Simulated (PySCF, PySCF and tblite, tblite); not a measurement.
# C₇H₁₄Cl₂: conformers and averaged spectra, part 2 of 4

PySCF and tblite. Atoms count from 0. Earlier steps stand in the parts before.

## (6) Single-point energy, conformer 1: PBE0/def2-SVP

Job settings and geometry (Å):

```
{"job": {"xc": "PBE0", "basis": "def2-SVP", "kind": "sp"}, "charge": 0, "multiplicity": 1}
C     -1.667138     0.109065    -1.315745
C     -1.246357    -0.486660     0.017135
C     -2.415013    -0.449036     0.999630
Cl    -0.879851    -2.240753    -0.248578
C     -0.033566     0.182360     0.678377
C      1.250618     0.462797    -0.114120
C      1.776947    -0.707027    -0.928452
C      2.323432     0.948140     0.858702
Cl     0.953093     1.842300    -1.250258
H     -1.870620     1.170292    -1.191925
H     -0.896925    -0.006706    -2.071588
H     -2.571396    -0.381402    -1.670178
H     -2.133278    -0.887363     1.954219
H     -2.726595     0.580198     1.165112
H     -3.260099    -1.005901     0.602479
H      0.252881    -0.440588     1.530342
H     -0.381019     1.139656     1.076885
H      1.082240    -1.002082    -1.708398
H      1.942173    -1.560210    -0.274438
H      2.721707    -0.436422    -1.395514
H      3.214487     1.254384     0.316019
H      1.965851     1.796182     1.438221
H      2.593673     0.145761     1.542150
```

The log of the run:

```text
coarse grid: 19536 points
cycle   1  E = -1194.2689044759  dE =  7.355e-01  |g| = 4.951e-01  |ddm| = 4.715e+00
cycle   2  E = -1194.2673445163  dE =  1.560e-03  |g| = 5.308e-01  |ddm| = 1.126e+00
cycle   3  E = -1194.3341900856  dE = -6.685e-02  |g| = 6.571e-02  |ddm| = 5.582e-01
cycle   4  E = -1194.3350897046  dE = -8.996e-04  |g| = 2.884e-02  |ddm| = 1.174e-01
cycle   5  E = -1194.3352959869  dE = -2.063e-04  |g| = 6.139e-03  |ddm| = 4.326e-02
cycle   6  E = -1194.3353061862  dE = -1.020e-05  |g| = 6.312e-04  |ddm| = 1.077e-02
cycle   7  E = -1194.3353062797  dE = -9.352e-08  |g| = 1.688e-04  |ddm| = 1.307e-03
final grid: 177160 points
cycle   8  E = -1194.4698150702  dE = -7.001e-05  |g| = 9.626e-03  |ddm| = 5.698e-02
cycle   9  E = -1194.4698069765  dE =  8.094e-06  |g| = 1.114e-02  |ddm| = 2.365e-02
cycle  10  E = -1194.4698391917  dE = -3.222e-05  |g| = 1.609e-03  |ddm| = 1.389e-02
cycle  11  E = -1194.4698398386  dE = -6.469e-07  |g| = 2.433e-04  |ddm| = 2.502e-03
cycle  12  E = -1194.4698398518  dE = -1.321e-08  |g| = 6.910e-05  |ddm| = 3.052e-04
cycle  13  E = -1194.4698398529  dE = -1.170e-09  |g| = 1.426e-05  |ddm| = 1.182e-04
cycle  14  E = -1194.4698398530  dE = -5.002e-11  |g| = 3.234e-06  |ddm| = 2.716e-05
converged SCF energy = -1194.4698398530
```

It took 13 s on 1 thread of Intel Xeon 6975P-C, shared host; peak memory 0.97 GiB.

Key values: HOMO -7.90 eV, LUMO 1.18 eV; dipole 1.53 D.

## (7) Shieldings, conformer 2: WP04/pcSseg-1

Job settings and geometry (Å):

```
{"job": {"xc": "WP04", "basis": "pcSseg-1", "kind": "nmr", "pop": false}, "charge": 0, "multiplicity": 1}
C      1.575765    -1.043455     0.995893
C      1.183686    -0.124425    -0.155408
C      2.390486     0.707295    -0.583172
Cl     0.777431    -1.181890    -1.560820
C      0.029921     0.831853     0.201674
C     -1.437356     0.375981     0.122961
C     -1.726457    -0.975540     0.752014
C     -2.013244     0.471034    -1.281943
Cl    -2.345300     1.608265     1.116163
H      0.764492    -1.705369     1.278108
H      2.428671    -1.655000     0.708930
H      1.857051    -0.446056     1.860763
H      2.671153     1.386013     0.219613
H      3.238113     0.063348    -0.806145
H      2.161861     1.292482    -1.470910
H      0.112756     1.716818    -0.433557
H      0.224069     1.152954     1.228127
H     -2.798989    -1.157506     0.754985
H     -1.372839    -1.008728     1.779617
H     -1.249329    -1.761874     0.172483
H     -1.871687     1.470210    -1.687984
H     -1.525819    -0.244947    -1.937016
H     -3.079187     0.255521    -1.264293
```

The log of the run:

```text
coarse grid: 19536 points
cycle   1  E = -1210.9632465648  dE =  5.697e-01  |g| = 8.507e-01  |ddm| = 4.210e+00
cycle   2  E = -1210.9293307677  dE =  3.392e-02  |g| = 9.186e-01  |ddm| = 1.505e+00
cycle   3  E = -1211.1298224149  dE = -2.005e-01  |g| = 7.035e-02  |ddm| = 7.509e-01
cycle   4  E = -1211.1307196484  dE = -8.972e-04  |g| = 2.872e-02  |ddm| = 7.868e-02
cycle   5  E = -1211.1308852903  dE = -1.656e-04  |g| = 1.194e-02  |ddm| = 4.172e-02
cycle   6  E = -1211.1309198930  dE = -3.460e-05  |g| = 2.261e-03  |ddm| = 1.574e-02
cycle   7  E = -1211.1309211069  dE = -1.214e-06  |g| = 3.143e-04  |ddm| = 2.631e-03
final grid: 177160 points
cycle   8  E = -1211.2038768067  dE = -1.401e-04  |g| = 1.111e-02  |ddm| = 6.148e-02
cycle   9  E = -1211.2038496645  dE =  2.714e-05  |g| = 1.497e-02  |ddm| = 2.231e-02
cycle  10  E = -1211.2039067492  dE = -5.708e-05  |g| = 2.326e-03  |ddm| = 1.572e-02
cycle  11  E = -1211.2039079794  dE = -1.230e-06  |g| = 4.807e-04  |ddm| = 2.901e-03
cycle  12  E = -1211.2039080304  dE = -5.106e-08  |g| = 1.118e-04  |ddm| = 3.976e-04
cycle  13  E = -1211.2039080332  dE = -2.797e-09  |g| = 2.759e-05  |ddm| = 1.515e-04
cycle  14  E = -1211.2039080334  dE = -1.723e-10  |g| = 6.972e-06  |ddm| = 3.626e-05
converged SCF energy = -1211.2039080334

GIAO shielding tensors (ppm)
atom      isotropic    diamagn.    paramagn.     s11        s22        s33       span
  0 C      139.359     248.996    -109.636    115.463    133.035    169.580     54.118
  1 C       98.186     246.410    -148.223     75.930     82.224    136.406     60.476
  2 C      136.264     248.027    -111.763    116.303    122.771    169.718     53.414
  3 Cl     711.510    1154.855    -443.345    528.116    579.937   1026.476    498.360
  4 C      115.220     250.583    -135.363     89.601    112.639    143.419     53.818
  5 C       92.991     244.782    -151.791     69.030     69.634    140.308     71.278
  6 C      142.621     249.038    -106.417    127.498    135.228    165.135     37.637
  7 C      138.893     247.436    -108.543    124.254    124.984    167.441     43.188
  8 Cl     604.384    1151.826    -547.442    326.150    436.886   1050.117    723.966
  9 H       29.896      32.759      -2.863     25.502     30.769     33.417      7.915
 10 H       30.438      30.624      -0.186     26.933     28.327     36.054      9.121
 11 H       30.834      31.730      -0.896     27.403     28.153     36.947      9.544
 12 H       30.602      30.566       0.036     26.949     28.119     36.738      9.789
 13 H       30.416      29.942       0.474     26.952     28.102     36.192      9.240
 14 H       30.364      31.151      -0.787     26.945     28.573     35.575      8.630
 15 H       29.671      34.603      -4.932     24.906     31.276     32.830      7.924
 16 H       29.662      34.254      -4.593     24.328     31.302     33.355      9.027
 17 H       30.277      29.821       0.456     26.597     28.604     35.629      9.032
 18 H       30.270      31.863      -1.593     26.996     29.063     34.751      7.755
 19 H       29.797      32.694      -2.896     24.804     30.753     33.835      9.031
 20 H       30.490      30.776      -0.286     27.742     28.130     35.598      7.855
 21 H       29.189      31.918      -2.729     23.136     30.825     33.606     10.470
 22 H       30.410      29.486       0.924     26.890     28.360     35.980      9.090
```

Wall time 36 s (1 thread of Intel Xeon 6975P-C, shared host); peak memory 1.4 GiB.

Key values: HOMO -9.29 eV, LUMO -1.51 eV; dipole 1.86 D.

## (8) Single-point energy, conformer 2: PBE0/def2-SVP

Changed since step 7:

```diff
@@ -1,2 +1,2 @@
-{"job": {"xc": "WP04", "basis": "pcSseg-1", "kind": "nmr", "pop": false}, "charge": 0, "multiplicity": 1}
+{"job": {"xc": "PBE0", "basis": "def2-SVP", "kind": "sp"}, "charge": 0, "multiplicity": 1}
 C      1.575765    -1.043455     0.995893
```

The log of the run:

```text
coarse grid: 19536 points
cycle   1  E = -1194.2668947322  dE =  7.286e-01  |g| = 4.969e-01  |ddm| = 4.693e+00
cycle   2  E = -1194.2640618895  dE =  2.833e-03  |g| = 5.370e-01  |ddm| = 1.180e+00
cycle   3  E = -1194.3321282441  dE = -6.807e-02  |g| = 6.883e-02  |ddm| = 5.984e-01
cycle   4  E = -1194.3331286499  dE = -1.000e-03  |g| = 2.967e-02  |ddm| = 1.174e-01
cycle   5  E = -1194.3333490723  dE = -2.204e-04  |g| = 6.206e-03  |ddm| = 4.783e-02
cycle   6  E = -1194.3333594175  dE = -1.035e-05  |g| = 5.915e-04  |ddm| = 1.184e-02
cycle   7  E = -1194.3333594980  dE = -8.051e-08  |g| = 1.807e-04  |ddm| = 1.197e-03
final grid: 177160 points
cycle   8  E = -1194.4670373425  dE = -7.554e-05  |g| = 9.679e-03  |ddm| = 5.585e-02
cycle   9  E = -1194.4670279217  dE =  9.421e-06  |g| = 1.141e-02  |ddm| = 2.351e-02
cycle  10  E = -1194.4670616510  dE = -3.373e-05  |g| = 1.711e-03  |ddm| = 1.459e-02
cycle  11  E = -1194.4670623805  dE = -7.295e-07  |g| = 2.439e-04  |ddm| = 2.802e-03
cycle  12  E = -1194.4670623937  dE = -1.323e-08  |g| = 7.381e-05  |ddm| = 3.273e-04
cycle  13  E = -1194.4670623950  dE = -1.329e-09  |g| = 1.566e-05  |ddm| = 1.172e-04
cycle  14  E = -1194.4670623951  dE = -5.321e-11  |g| = 5.018e-06  |ddm| = 2.649e-05
converged SCF energy = -1194.4670623951
```

It took 13 s on 1 thread of Intel Xeon 6975P-C, shared host; peak memory 0.98 GiB.

In short: HOMO -8.03 eV, LUMO 0.90 eV; dipole 1.78 D.

## (9) Shieldings, conformer 3: WP04/pcSseg-1

Job settings and geometry (Å):

```
{"job": {"xc": "WP04", "basis": "pcSseg-1", "kind": "nmr", "pop": false}, "charge": 0, "multiplicity": 1}
C      2.506394     0.821662     0.057178
C      1.181603     0.155124     0.422664
C      1.256653    -1.337169     0.141206
Cl     0.995558     0.358851     2.212504
C      0.051473     0.911474    -0.292949
C     -1.391360     0.382247    -0.283295
C     -1.952899     0.110249     1.101003
C     -1.634223    -0.787214    -1.227550
Cl    -2.363902     1.765360    -0.970232
H      2.469876     1.889837     0.256788
H      3.319320     0.391604     0.637390
H      2.717358     0.670762    -0.999586
H      2.168365    -1.745998     0.571970
H      0.416065    -1.867929     0.577681
H      1.272886    -1.510084    -0.932335
H      0.350648     1.012963    -1.339969
H      0.030692     1.917547     0.133489
H     -3.013742    -0.120837     1.033061
H     -1.827532     0.976791     1.744835
H     -1.444090    -0.735130     1.556558
H     -2.703951    -0.937394    -1.356159
H     -1.198284    -0.591505    -2.204431
H     -1.211659    -1.704228    -0.829740
```

The log of the run:

```text
coarse grid: 19536 points
cycle   1  E = -1210.9612671582  dE =  5.656e-01  |g| = 8.527e-01  |ddm| = 4.209e+00
cycle   2  E = -1210.9266121117  dE =  3.466e-02  |g| = 9.236e-01  |ddm| = 1.534e+00
cycle   3  E = -1211.1292022121  dE = -2.026e-01  |g| = 7.204e-02  |ddm| = 7.658e-01
cycle   4  E = -1211.1301030719  dE = -9.009e-04  |g| = 3.275e-02  |ddm| = 8.138e-02
cycle   5  E = -1211.1303322421  dE = -2.292e-04  |g| = 1.232e-02  |ddm| = 4.689e-02
cycle   6  E = -1211.1303691414  dE = -3.690e-05  |g| = 2.246e-03  |ddm| = 1.653e-02
cycle   7  E = -1211.1303703586  dE = -1.217e-06  |g| = 3.309e-04  |ddm| = 2.786e-03
final grid: 177160 points
cycle   8  E = -1211.2053518001  dE = -1.321e-04  |g| = 1.132e-02  |ddm| = 6.205e-02
cycle   9  E = -1211.2053243404  dE =  2.746e-05  |g| = 1.519e-02  |ddm| = 2.227e-02
cycle  10  E = -1211.2053827596  dE = -5.842e-05  |g| = 2.357e-03  |ddm| = 1.562e-02
cycle  11  E = -1211.2053840435  dE = -1.284e-06  |g| = 5.119e-04  |ddm| = 3.059e-03
cycle  12  E = -1211.2053841018  dE = -5.826e-08  |g| = 1.117e-04  |ddm| = 4.160e-04
cycle  13  E = -1211.2053841047  dE = -2.897e-09  |g| = 3.106e-05  |ddm| = 1.691e-04
cycle  14  E = -1211.2053841049  dE = -2.242e-10  |g| = 7.489e-06  |ddm| = 4.252e-05
converged SCF energy = -1211.2053841049

GIAO shielding tensors (ppm)
atom      isotropic    diamagn.    paramagn.     s11        s22        s33       span
  0 C      136.539     247.834    -111.294    114.198    124.601    170.819     56.622
  1 C       96.741     246.446    -149.705     73.805     80.511    135.907     62.102
  2 C      141.996     250.139    -108.143    126.051    134.519    165.417     39.365
  3 Cl     662.786    1153.862    -491.076    440.078    519.974   1028.306    588.227
  4 C      112.625     250.495    -137.870     92.508    105.786    139.582     47.075
  5 C       93.267     244.669    -151.402     68.888     71.136    139.778     70.890
  6 C      140.875     247.565    -106.690    126.208    135.860    160.556     34.348
  7 C      139.265     248.694    -109.429    123.066    126.561    168.169     45.103
  8 Cl     600.839    1151.643    -550.804    311.520    440.038   1050.959    739.439
  9 H       30.230      30.361      -0.131     27.008     28.230     35.452      8.444
 10 H       30.394      29.775       0.618     26.844     28.273     36.064      9.220
 11 H       30.723      30.871      -0.147     26.911     28.390     36.869      9.958
 12 H       30.345      30.701      -0.356     26.756     28.535     35.744      8.988
 13 H       30.273      33.204      -2.930     26.787     30.124     33.910      7.123
 14 H       30.817      33.131      -2.314     26.748     29.436     36.268      9.520
 15 H       29.831      34.625      -4.795     25.143     31.600     32.749      7.606
 16 H       29.268      33.477      -4.209     24.342     30.482     32.980      8.638
 17 H       30.256      29.481       0.774     26.570     28.758     35.439      8.869
 18 H       29.870      30.842      -0.972     26.270     29.409     33.932      7.662
 19 H       30.087      32.238      -2.151     25.392     30.547     34.322      8.931
 20 H       30.169      29.756       0.413     26.330     28.526     35.651      9.321
 21 H       30.468      31.623      -1.155     27.705     28.293     35.405      7.700
 22 H       30.356      33.027      -2.670     25.738     30.484     34.846      9.107
```

It took 35 s on 1 thread of Intel Xeon 6975P-C, shared host; peak memory 1.4 GiB.

This run: HOMO -9.26 eV, LUMO -1.56 eV; dipole 2.77 D.

## (10) Single-point energy, conformer 3: PBE0/def2-SVP

Changed since step 9:

```diff
@@ -1,2 +1,2 @@
-{"job": {"xc": "WP04", "basis": "pcSseg-1", "kind": "nmr", "pop": false}, "charge": 0, "multiplicity": 1}
+{"job": {"xc": "PBE0", "basis": "def2-SVP", "kind": "sp"}, "charge": 0, "multiplicity": 1}
 C      2.506394     0.821662     0.057178
```

The log of the run:

```text
coarse grid: 19536 points
cycle   1  E = -1194.2647657300  dE =  7.248e-01  |g| = 4.992e-01  |ddm| = 4.710e+00
cycle   2  E = -1194.2612730701  dE =  3.493e-03  |g| = 5.429e-01  |ddm| = 1.219e+00
cycle   3  E = -1194.3310557461  dE = -6.978e-02  |g| = 7.337e-02  |ddm| = 6.236e-01
cycle   4  E = -1194.3322251278  dE = -1.169e-03  |g| = 2.963e-02  |ddm| = 1.249e-01
cycle   5  E = -1194.3324452627  dE = -2.201e-04  |g| = 6.287e-03  |ddm| = 4.885e-02
cycle   6  E = -1194.3324560257  dE = -1.076e-05  |g| = 6.336e-04  |ddm| = 1.208e-02
cycle   7  E = -1194.3324561195  dE = -9.375e-08  |g| = 1.760e-04  |ddm| = 1.310e-03
final grid: 177160 points
cycle   8  E = -1194.4674470399  dE = -7.341e-05  |g| = 9.643e-03  |ddm| = 5.821e-02
cycle   9  E = -1194.4674380784  dE =  8.962e-06  |g| = 1.131e-02  |ddm| = 2.334e-02
cycle  10  E = -1194.4674710955  dE = -3.302e-05  |g| = 1.726e-03  |ddm| = 1.436e-02
cycle  11  E = -1194.4674718460  dE = -7.505e-07  |g| = 2.519e-04  |ddm| = 2.886e-03
cycle  12  E = -1194.4674718601  dE = -1.415e-08  |g| = 7.334e-05  |ddm| = 3.216e-04
cycle  13  E = -1194.4674718614  dE = -1.319e-09  |g| = 1.657e-05  |ddm| = 1.264e-04
cycle  14  E = -1194.4674718615  dE = -6.548e-11  |g| = 4.579e-06  |ddm| = 2.974e-05
converged SCF energy = -1194.4674718615
```

Run time: 13 s. Hardware: 1 thread of Intel Xeon 6975P-C, shared host; peak memory 0.98 GiB.

Key values: HOMO -8.00 eV, LUMO 0.86 eV; dipole 2.48 D.

## (11) Shieldings, conformer 4: WP04/pcSseg-1

Job settings and geometry (Å):

```
{"job": {"xc": "WP04", "basis": "pcSseg-1", "kind": "nmr", "pop": false}, "charge": 0, "multiplicity": 1}
C     -1.710405    -1.155464    -0.162195
C     -1.314973     0.134679     0.537426
C     -2.334190     1.231063     0.234058
Cl    -1.410984    -0.160729     2.321443
C      0.087628     0.669208     0.205638
C      1.303870    -0.269414     0.108949
C      2.570423     0.536584     0.389631
C      1.421906    -0.949637    -1.250827
Cl     1.240030    -1.567655     1.361542
H     -1.056152    -1.973445     0.124096
H     -2.727968    -1.422407     0.115353
H     -1.673241    -1.016466    -1.241004
H     -3.322104     0.930010     0.572893
H     -2.066792     2.157062     0.737185
H     -2.375948     1.413344    -0.838155
H      0.309724     1.432041     0.955526
H      0.017209     1.175465    -0.761270
H      2.549709     0.947516     1.396209
H      2.652518     1.356393    -0.321556
H      3.450192    -0.095386     0.295984
H      0.562571    -1.574784    -1.465929
H      1.511137    -0.195745    -2.030839
H      2.311088    -1.575248    -1.274080
```

The log of the run:

```text
coarse grid: 19536 points
cycle   1  E = -1210.9553434490  dE =  5.818e-01  |g| = 8.542e-01  |ddm| = 4.210e+00
cycle   2  E = -1210.9191498592  dE =  3.619e-02  |g| = 9.275e-01  |ddm| = 1.582e+00
cycle   3  E = -1211.1257922659  dE = -2.066e-01  |g| = 7.112e-02  |ddm| = 8.019e-01
cycle   4  E = -1211.1266188176  dE = -8.266e-04  |g| = 3.528e-02  |ddm| = 7.985e-02
cycle   5  E = -1211.1268963257  dE = -2.775e-04  |g| = 1.130e-02  |ddm| = 4.776e-02
cycle   6  E = -1211.1269263774  dE = -3.005e-05  |g| = 2.369e-03  |ddm| = 1.567e-02
cycle   7  E = -1211.1269278068  dE = -1.429e-06  |g| = 4.629e-04  |ddm| = 3.521e-03
final grid: 177160 points
cycle   8  E = -1211.2001467936  dE = -1.410e-04  |g| = 1.119e-02  |ddm| = 6.363e-02
cycle   9  E = -1211.2001225921  dE =  2.420e-05  |g| = 1.469e-02  |ddm| = 2.145e-02
cycle  10  E = -1211.2001773497  dE = -5.476e-05  |g| = 2.160e-03  |ddm| = 1.470e-02
cycle  11  E = -1211.2001784466  dE = -1.097e-06  |g| = 5.008e-04  |ddm| = 2.991e-03
cycle  12  E = -1211.2001785016  dE = -5.500e-08  |g| = 1.240e-04  |ddm| = 4.097e-04
cycle  13  E = -1211.2001785053  dE = -3.670e-09  |g| = 3.278e-05  |ddm| = 1.967e-04
cycle  14  E = -1211.2001785055  dE = -2.669e-10  |g| = 5.855e-06  |ddm| = 4.671e-05
converged SCF energy = -1211.2001785055

GIAO shielding tensors (ppm)
atom      isotropic    diamagn.    paramagn.     s11        s22        s33       span
  0 C      143.772     249.059    -105.287    128.248    136.481    166.588     38.340
  1 C       96.772     244.595    -147.823     75.194     80.805    134.318     59.124
  2 C      136.828     247.921    -111.092    113.455    126.049    170.981     57.526
  3 Cl     642.991    1152.615    -509.625    401.782    502.093   1025.096    623.314
  4 C      117.335     251.393    -134.058    101.011    112.347    138.647     37.636
  5 C       99.293     245.015    -145.722     75.554     84.746    137.579     62.025
  6 C      136.411     247.876    -111.465    116.860    122.440    169.932     53.071
  7 C      139.739     249.146    -109.408    115.755    133.159    170.302     54.547
  8 Cl     702.712    1153.398    -450.686    512.876    579.916   1015.344    502.467
  9 H       29.193      31.720      -2.527     24.415     31.094     32.069      7.654
 10 H       30.392      30.015       0.376     26.775     28.462     35.938      9.163
 11 H       30.839      32.744      -1.905     26.767     29.168     36.581      9.814
 12 H       30.337      29.480       0.857     26.788     28.190     36.032      9.244
 13 H       30.294      30.512      -0.218     26.997     28.165     35.719      8.722
 14 H       30.812      31.279      -0.467     26.936     28.400     37.101     10.166
 15 H       29.708      34.496      -4.787     25.146     31.475     32.504      7.358
 16 H       30.300      36.142      -5.841     25.544     32.056     33.300      7.756
 17 H       30.291      30.666      -0.375     26.727     28.611     35.535      8.808
 18 H       30.706      30.822      -0.115     26.999     28.059     37.061     10.062
 19 H       30.396      29.574       0.822     26.922     28.070     36.197      9.275
 20 H       29.989      32.810      -2.821     25.350     30.863     33.754      8.404
 21 H       30.976      32.198      -1.222     27.564     28.034     37.331      9.767
 22 H       30.415      30.420      -0.005     26.953     28.233     36.060      9.107
```

Run time: 36 s. Hardware: 1 thread of Intel Xeon 6975P-C, shared host; peak memory 1.4 GiB.

In short: HOMO -8.62 eV, LUMO -1.24 eV; dipole 3.83 D.

## (12) Single-point energy, conformer 4: PBE0/def2-SVP

Changed since step 11:

```diff
@@ -1,2 +1,2 @@
-{"job": {"xc": "WP04", "basis": "pcSseg-1", "kind": "nmr", "pop": false}, "charge": 0, "multiplicity": 1}
+{"job": {"xc": "PBE0", "basis": "def2-SVP", "kind": "sp"}, "charge": 0, "multiplicity": 1}
 C     -1.710405    -1.155464    -0.162195
```

The log of the run:

```text
coarse grid: 19536 points
cycle   1  E = -1194.2603717401  dE =  7.402e-01  |g| = 5.017e-01  |ddm| = 4.695e+00
cycle   2  E = -1194.2571034222  dE =  3.268e-03  |g| = 5.463e-01  |ddm| = 1.279e+00
cycle   3  E = -1194.3288878121  dE = -7.178e-02  |g| = 7.346e-02  |ddm| = 6.466e-01
cycle   4  E = -1194.3300724926  dE = -1.185e-03  |g| = 2.870e-02  |ddm| = 1.233e-01
cycle   5  E = -1194.3302789108  dE = -2.064e-04  |g| = 5.682e-03  |ddm| = 4.336e-02
cycle   6  E = -1194.3302878793  dE = -8.969e-06  |g| = 8.465e-04  |ddm| = 1.118e-02
final grid: 177160 points
cycle   7  E = -1194.4640064891  dE = -7.362e-05  |g| = 1.005e-02  |ddm| = 5.421e-02
cycle   8  E = -1194.4639959965  dE =  1.049e-05  |g| = 1.190e-02  |ddm| = 2.370e-02
cycle   9  E = -1194.4640328458  dE = -3.685e-05  |g| = 1.639e-03  |ddm| = 1.458e-02
cycle  10  E = -1194.4640335258  dE = -6.801e-07  |g| = 2.567e-04  |ddm| = 2.660e-03
cycle  11  E = -1194.4640335405  dE = -1.467e-08  |g| = 7.257e-05  |ddm| = 3.227e-04
cycle  12  E = -1194.4640335418  dE = -1.313e-09  |g| = 1.796e-05  |ddm| = 1.372e-04
cycle  13  E = -1194.4640335419  dE = -8.117e-11  |g| = 3.508e-06  |ddm| = 3.505e-05
converged SCF energy = -1194.4640335419
```

Run time: 13 s. Hardware: 1 thread of Intel Xeon 6975P-C, shared host; peak memory 1 GiB.

Key values: HOMO -7.34 eV, LUMO 1.26 eV; dipole 3.38 D.

[end of part 2 of 4]
